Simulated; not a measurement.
# Sb2Os: the cost of one run

Method: DFT PBE, scalar-relativistic, plane waves, PAW.

1 further run of the same task is left out (it didn't finish). Runs told in other sessions of the task aren't counted.

### Step 1. Starting point

It takes space group R-3m (No. 166, trigonal). The conventional cell has a = 5.403 Å, b = 5.403 Å, c = 8.056 Å, α = 90.00°, β = 90.00°, γ = 120.00°. Sb (site symmetry 3m) has 1 Os at 1.96 Å in its first shell of neighbours. Os (site symmetry -3m) has 2 Sb at 1.96 Å in its first shell of neighbours.

As a file:

```cif
data_structure
_symmetry_space_group_name_H-M 'R-3m:H'
_symmetry_Int_Tables_number 166
_cell_length_a 5.4029
_cell_length_b 5.4029
_cell_length_c 8.0556
_cell_angle_alpha 90.000
_cell_angle_beta 90.000
_cell_angle_gamma 120.000
_cell_volume 203.65
loop_
_atom_site_label
_atom_site_type_symbol
_atom_site_symmetry_multiplicity
_atom_site_Wyckoff_symbol
_atom_site_fract_x
_atom_site_fract_y
_atom_site_fract_z
_atom_site_occupancy
Sb1 Sb 6 c 0.33333 0.66667 0.42321 1
Os1 Os 3 a 0.00000 0.00000 0.00000 1
```

A structure generator made this guess: random cell by space group and Wyckoff sites (R-3m, No. 166). Lengths come from tabulated atomic sizes and are only a guess.

### Step 2. A first look at the guess

Input file input.yaml:

```yaml
crystal:
  lattice:
    - [2.70143335, 1.55967327, 2.68521235]
    - [-2.70143335, 1.55967327, 2.68521235]
    - [0.0, -3.11934655, 2.68521235]
  atoms:
    - { symbol: Sb, position: [0.75654319, 0.75654319, 0.75654319] }
    - { symbol: Sb, position: [0.24345681, 0.24345681, 0.24345681] }
    - { symbol: Os, position: [0.0, 0.0, 0.0] }
basis:
  ecutwfc: 420
kpoints:
  mp_grid: { grid: [6, 6, 6] }
hamiltonian:
  xc: pbe
scf:
  occupations: { method: gaussian, width: 0.1 }
  lower_state_search: "off"
output:
  forces: true
  stress: true
  eigenvalues: true
```

The run is started by

```sh
> dft run input.yaml --threads 1 --pin off --max-ram 2560MiB --backend cpu --events-out ev --progress --plain --runs-dir out
```

Q: Estimate wall time and peak memory on 1 thread of AMD EPYC 9R45 (Zen 5), shared host.

About 1.2 s, with a peak of 0.43 GiB.
